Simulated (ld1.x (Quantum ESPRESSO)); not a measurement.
# Th: an input that ld1.x accepts and what odd changes do to it

Aim: generate and test a potential, then make single odd or senseless changes to its input and see how the program answers each.

Method: ld1.x (Quantum ESPRESSO) 7.5, PBEsol, scalar-relativistic.

9 further runs of the same task are left out: 5 that didn't finish, 4 set aside as unsound or not needed.

## Step 1: The design

The settings as typed:

```json
{"element": "thorium (Th, Z = 90)", "type": "PAW", "frozen core": "[Xe] 4f14 5d10", "valence charge": "12", "reference configuration": "5f0 6s2 6p6 6d2 7s2 7p0", "partial waves": "6s (bound): rcut 2.05, rcutus 2.40 bohr; 7s (bound): rcut 2.05, rcutus 2.40 bohr; 6p (bound): rcut 2.55, rcutus 3.20 bohr; 7p (bound, empty): rcut 2.55, rcutus 3.20 bohr; 6d (bound): rcut 3.70, rcutus 4.30 bohr; 6d channel at 4.1 Ry: rcut 3.70, rcutus 4.30 bohr; 5f (bound, empty): rcut 1.15, rcutus 1.45 bohr; 5f channel at 0.05 Ry: rcut 1.15, rcutus 1.45 bohr", "local potential": "all-electron potential smoothed inside 3.40 bohr (lloc = -2)", "core correction": "Bessel-smoothed model core inside 1.00 bohr", "augmentation charge": "BESSEL, radius 1.10 bohr"}
```

An earlier all-electron run gives the scale for the radii.

All-electron outer shells of the reference configuration (PBEsol, scalar-relativistic, ld1.x):

```json
{"shell": "5p", "level (eV)": "-190.49", "outermost node (bohr)": "0.42", "outermost maximum (bohr)": "0.73"}
{"shell": "5d", "level (eV)": "-90.87", "outermost node (bohr)": "0.44", "outermost maximum (bohr)": "0.83"}
{"shell": "6s", "level (eV)": "-45.96", "outermost node (bohr)": "0.81", "outermost maximum (bohr)": "1.40"}
{"shell": "6p", "level (eV)": "-23.35", "outermost node (bohr)": "0.93", "outermost maximum (bohr)": "1.67"}
{"shell": "7s", "level (eV)": "-4.45", "outermost node (bohr)": "1.82", "outermost maximum (bohr)": "3.53"}
{"shell": "5f", "level (eV)": "-3.84", "outermost node (bohr)": "0.46", "outermost maximum (bohr)": "1.15"}
{"shell": "6d", "level (eV)": "-3.10", "outermost node (bohr)": "1.13", "outermost maximum (bohr)": "2.43"}
{"shell": "7p", "level (eV)": "-1.23", "outermost node (bohr)": "2.27", "outermost maximum (bohr)": "4.83"}
```

## Step 2: The unchanged input

Contents of Th.in:

```
 &input
   title='Th', zed=90., rel=1, dft='PBESOL', iswitch=3,
   config='[Rn] 5f0 6d2 7s2 7p0',
   nld=4, rlderiv=4.65, eminld=-5.0, emaxld=5.0, deld=0.02
 /
 &inputp
   pseudotype=3, lpaw=.true., tm=.true., lloc=-2, rcloc=3.40,
   nlcc=.true., new_core_ps=.true., rcore=1.00,
   which_augfun='BESSEL', rmatch_augfun=1.10,
   file_pseudopw='Th.UPF', file_wfcaegen='ae.wfc', file_wfcncgen='nc.wfc', file_beta='beta', file_chi='chi', file_wfcusgen='us.wfc'
 /
8
6S  1  0   2.00   0.00  2.05  2.40  0.0
7S  2  0   2.00   0.00  2.05  2.40  0.0
6P  2  1   6.00   0.00  2.55  3.20  0.0
7P  3  1   0.00   0.00  2.55  3.20  0.0
6D  3  2   2.00   0.00  3.70  4.30  0.0
6D  3  2   0.00   4.10  3.70  4.30  0.0
5F  4  3   0.00   0.00  1.15  1.45  0.0
5F  4  3   0.00   0.05  1.15  1.45  0.0
 &test
   configts(1)='5f0 6s2 6p6 6d2 7s2 7p0'
 /
```

Started as:

```sh
$ ld1.x < Th.in > Th.out
```

The output, Th.out (without the banner and most projector matrices):

```text
     Program LD1 v.7.5
     --------------------------- All-electron run ----------------------------

     Th
     scalar relativistic calculation

     atomic number is 90.00
     dft =PBESOL   lsd =0 sic =0 latt =0  beta=0.20 tr2=1.0E-14
     Exchange-correlation= PBESOL
                           (   1   4  10   8   0   0   0)
     mesh =1289 r(mesh) =  99.50325 a.u. xmin = -7.00 dx = 0.01250
     1 Ry =  13.60569312 eV, c = 137.03599908

     n l     nl                  e(Ry)          e(Ha)          e(eV)
     1 0     1S 1( 2.00)     -8086.9068     -4043.4534   -110027.9727
     2 0     2S 1( 2.00)     -1499.5987      -749.7993    -20403.0791
     2 1     2P 1( 6.00)     -1254.4342      -627.2171    -17067.4473
     3 0     3S 1( 2.00)      -375.8344      -187.9172     -5113.4872
     3 1     3P 1( 6.00)      -307.4236      -153.7118     -4182.7110
     4 0     4S 1( 2.00)       -94.4668       -47.2334     -1285.2857
     4 1     4P 1( 6.00)       -72.1101       -36.0551      -981.1081
     3 2     3D 1(10.00)      -246.2115      -123.1057     -3349.8781
     5 0     5S 1( 2.00)       -20.8172       -10.4086      -283.2325
     5 1     5P 1( 6.00)       -14.0008        -7.0004      -190.4900
     4 2     4D 1(10.00)       -48.9815       -24.4908      -666.4275
     6 0     6S 1( 2.00)        -3.3777        -1.6888       -45.9557
     5 2     5D 1(10.00)        -6.6788        -3.3394       -90.8691
     4 3     4F 1(14.00)       -24.2129       -12.1065      -329.4336
     6 1     6P 1( 6.00)        -1.7161        -0.8581       -23.3489
     5 3     5F 1( 0.00)        -0.2821        -0.1411        -3.8384
     6 2     6D 1( 2.00)        -0.2280        -0.1140        -3.1025
     7 0     7S 1( 2.00)        -0.3269        -0.1634        -4.4474
     7 1     7P 1( 0.00)        -0.0903        -0.0451        -1.2283

     final scf error:  4.1E-15 reached in  27 iterations

     Etot =  -52882.097885 Ry,  -26441.048942 Ha, -719497.595521 eV

     Ekin =   61710.313334 Ry,   30855.156667 Ha,  839611.585741 eV
     Encl = -133445.651420 Ry,  -66722.825710 Ha,-1815620.581815 eV
     Eh   =   19747.078506 Ry,    9873.539253 Ha,  268672.690233 eV
     Exc  =    -893.838305 Ry,    -446.919153 Ha,  -12161.289681 eV

     normalization and overlap integrals

     s(1S/1S) =  1.000000  <r> =   0.0141  <r2> =    0.0003  r(max) =   0.0084
     s(2S/2S) =  1.000000  <r> =   0.0592  <r2> =    0.0042  r(max) =   0.0498
     s(2P/2P) =  1.000000  <r> =   0.0549  <r2> =    0.0037  r(max) =   0.0423
     s(3S/3S) =  1.000000  <r> =   0.1527  <r2> =    0.0267  r(max) =   0.1405
     s(3P/3P) =  1.000000  <r> =   0.1565  <r2> =    0.0284  r(max) =   0.1441
     s(4S/4S) =  1.000000  <r> =   0.3317  <r2> =    0.1241  r(max) =   0.3167
     s(4P/4P) =  1.000000  <r> =   0.3566  <r2> =    0.1443  r(max) =   0.3371
     s(3D/3D) =  1.000000  <r> =   0.1422  <r2> =    0.0236  r(max) =   0.1165
     s(5S/5S) =  1.000000  <r> =   0.6970  <r2> =    0.5429  r(max) =   0.6621
     s(5P/5P) =  1.000000  <r> =   0.7849  <r2> =    0.6911  r(max) =   0.7318
     s(4D/4D) =  1.000000  <r> =   0.3708  <r2> =    0.1582  r(max) =   0.3371
     s(6S/6S) =  1.000000  <r> =   1.5330  <r2> =    2.6230  r(max) =   1.4017
     s(5D/5D) =  1.000000  <r> =   0.9289  <r2> =    0.9799  r(max) =   0.8292
     s(4F/4F) =  1.000000  <r> =   0.3703  <r2> =    0.1610  r(max) =   0.2975
     s(6P/6P) =  1.000000  <r> =   1.8770  <r2> =    3.9612  r(max) =   1.6698
     s(5F/5F) =  1.000000  <r> =   1.6003  <r2> =    3.2146  r(max) =   1.1476
     s(6D/6D) =  1.000000  <r> =   3.1439  <r2> =   11.6693  r(max) =   2.4295
     s(7S/7S) =  1.000000  <r> =   4.0449  <r2> =   18.4394  r(max) =   3.5349
     s(7P/7P) =  1.000000  <r> =   5.9025  <r2> =   40.0019  r(max) =   4.8317

     ------------------------ End of All-electron run ------------------------

     --------------------- Generating PAW atomic setup --------------------

      Generating local potential from pseudized AE potential:
      Matching radius rcloc =   3.4000
      Enforcing V''(0)=0 (lloc=-2)

      Local pseudo, rcloc= 3.405 Estimated cut-off energy=     2.80 Ry

      Computing core charge for nlcc:

       r > 1.00 : true rho core
      Core charge pseudized with two Bessel functions
      Integrated core pseudo-charge :  30.12
      Wfc-us  6S rcutus= 2.399  Estimated cut-off energy=     9.67 Ry
      Wfc-us  7S rcutus= 2.399  Estimated cut-off energy=    19.30 Ry
      Wfc-us  6P rcutus= 3.239  Estimated cut-off energy=     8.37 Ry
      Wfc-us  7P rcutus= 3.239  Estimated cut-off energy=    15.60 Ry
      Wfc-us  6D rcutus= 4.264  Estimated cut-off energy=     6.48 Ry
      Wfc-us  6D rcutus= 4.264  Estimated cut-off energy=    12.03 Ry
      Wfc-us  5F rcutus= 1.455  Estimated cut-off energy=    73.18 Ry
      Wfc-us  5F rcutus= 1.455  Estimated cut-off energy=    74.14 Ry

     Required augmentation: BESSEL   radius:    1.100000
     Suggested rho cutoff for augmentation: 126.53 Ry

     Estimated PAW energy = -952.599404 Ryd

     The PAW screened D coefficients
    -1.95351    -0.42088     0.00000     0.00000     0.00000     0.00000
     0.00000     0.00000
    -0.42088    -0.32885     0.00000     0.00000     0.00000     0.00000
     0.00000     0.00000
     0.00000     0.00000    -1.52792    -0.32807     0.00000     0.00000
     0.00000     0.00000
     0.00000     0.00000    -0.32807    -0.60381     0.00000     0.00000
     0.00000     0.00000
     0.00000     0.00000     0.00000     0.00000    -0.24691     0.05312
     0.00000     0.00000
     0.00000     0.00000     0.00000     0.00000     0.05312     0.43274
     0.00000     0.00000
     0.00000     0.00000     0.00000     0.00000     0.00000     0.00000
    -6.31080    -4.28773
     0.00000     0.00000     0.00000     0.00000     0.00000     0.00000
    -4.28773    -2.93714

     The PAW descreened D coefficients (US)
    -2.72921    -0.97353     0.00000     0.00000     0.00000     0.00000
     0.00000     0.00000
    -0.97353    -0.65219     0.00000     0.00000     0.00000     0.00000
     0.00000     0.00000
     0.00000     0.00000    -0.55701    -0.68936     0.00000     0.00000
     0.00000     0.00000
     0.00000     0.00000    -0.68936    -1.07161     0.00000     0.00000
     0.00000     0.00000
     0.00000     0.00000     0.00000     0.00000     0.65739     0.24188
     0.00000     0.00000
     0.00000     0.00000     0.00000     0.00000     0.24188     0.74414
     0.00000     0.00000
     0.00000     0.00000     0.00000     0.00000     0.00000     0.00000
    -5.44011    -3.68399
     0.00000     0.00000     0.00000     0.00000     0.00000     0.00000
    -3.68399    -2.51585

     ------------------- End of pseudopotential generation -------------------

     [... the all-electron block is printed once more ...]


     Computing logarithmic derivative in   4.62492
     Computing logarithmic derivative in   4.62492
     Computing the partial wave expansion
     R is outside the sphere for l=    0 j= 0.00
     R is outside the sphere for l=    0 j= 0.00
     R is outside the sphere for l=    1 j= 0.00
     R is outside the sphere for l=    1 j= 0.00
     R is outside the sphere for l=    2 j= 0.00
     R is outside the sphere for l=    2 j= 0.00
     R is outside the sphere for l=    3 j= 0.00
     R is outside the sphere for l=    3 j= 0.00

     ---------------------- Testing the pseudopotential ----------------------

     Th
     scalar relativistic calculation

     atomic number is 90.00   valence charge is 12.00
     dft = SLA  PW   PSX  PSC   lsd =0 sic =0 latt =0  beta=0.20 tr2=1.0E-14
     mesh =1289 r(mesh) =  99.50325 xmin = -7.00 dx = 0.01250

     n l     nl             e AE (Ry)        e PS (Ry)    De AE-PS (Ry)
     4 3     5F   1( 0.00)       -0.28212       -0.28235        0.00023
     1 0     6S   1( 2.00)       -3.37768       -3.37770        0.00002
     2 1     6P   1( 6.00)       -1.71611       -1.71630        0.00018
     3 2     6D   1( 2.00)       -0.22803       -0.22813        0.00010
     2 0     7S   1( 2.00)       -0.32688       -0.32684       -0.00004
     3 1     7P   1( 0.00)       -0.09028       -0.09018       -0.00010

     eps = 2.5E-15  iter = 13

     Etot =  -52882.097885 Ry,  -26441.048942 Ha, -719497.595521 eV
     Etotps =  -952.599405 Ry,    -476.299703 Ha,  -12960.775175 eV

     Ekin =     143.632108 Ry,      71.816054 Ha,    1954.214383 eV
     Encl =    -258.615636 Ry,    -129.307818 Ha,   -3518.644985 eV
     Ehrt =      56.220887 Ry,      28.110443 Ha,     764.924131 eV
     Ecxc =    -893.836763 Ry,    -446.918382 Ha,  -12161.268704 eV
     (Ecc =     -87.063063 Ry,     -43.531532 Ha,   -1184.553323 eV)

     ---------------------- End of pseudopotential test ----------------------
```

Wall time 3.6 s (1 thread, shared host). This counts the later configuration tests of the new file too.

Partial waves on a coarse radial grid (AE all-electron, PS pseudo):

```
r (bohr)    7p AE    7p PS    6d AE   6d PS
   0.215   0.0533   0.0401   0.1264  0.0009
   0.430  -0.0277   0.1491   0.0004  0.0072
   0.645  -0.1255   0.2970  -0.2669  0.0235
   0.860  -0.0287   0.4436  -0.2390  0.0528
   1.075   0.1040   0.5501  -0.0510  0.0961
   1.290   0.1869   0.5900   0.1626  0.1523
   1.505   0.2070   0.5549   0.3426  0.2182
   1.720   0.1782   0.4555   0.4728  0.2891
   1.935   0.1189   0.3156   0.5559  0.3593
   2.150   0.0444   0.1637   0.6009  0.4233
   2.365  -0.0346   0.0237   0.6175  0.4759
   2.580  -0.1113  -0.0907   0.6145  0.5136
   2.795  -0.1821  -0.1780   0.5983  0.5345
   3.010  -0.2450  -0.2449   0.5738  0.5389
   3.225  -0.2993  -0.2993   0.5443  0.5286
   3.440  -0.3450  -0.3450   0.5121  0.5070
   3.655  -0.3824  -0.3824   0.4788  0.4780
   3.870  -0.4119  -0.4119   0.4453  0.4455
   4.085  -0.4342  -0.4342   0.4123  0.4124
   4.300  -0.4500  -0.4500   0.3804  0.3804
   4.515  -0.4600  -0.4600   0.3498  0.3498
   4.730  -0.4650  -0.4650   0.3206  0.3206
   4.945  -0.4655  -0.4655   0.2931  0.2931
   5.160  -0.4622  -0.4622   0.2673  0.2673
   5.375  -0.4557  -0.4557   0.2433  0.2433
   5.590  -0.4468  -0.4468   0.2210  0.2210
```

(Continued in part 2 of 2.)
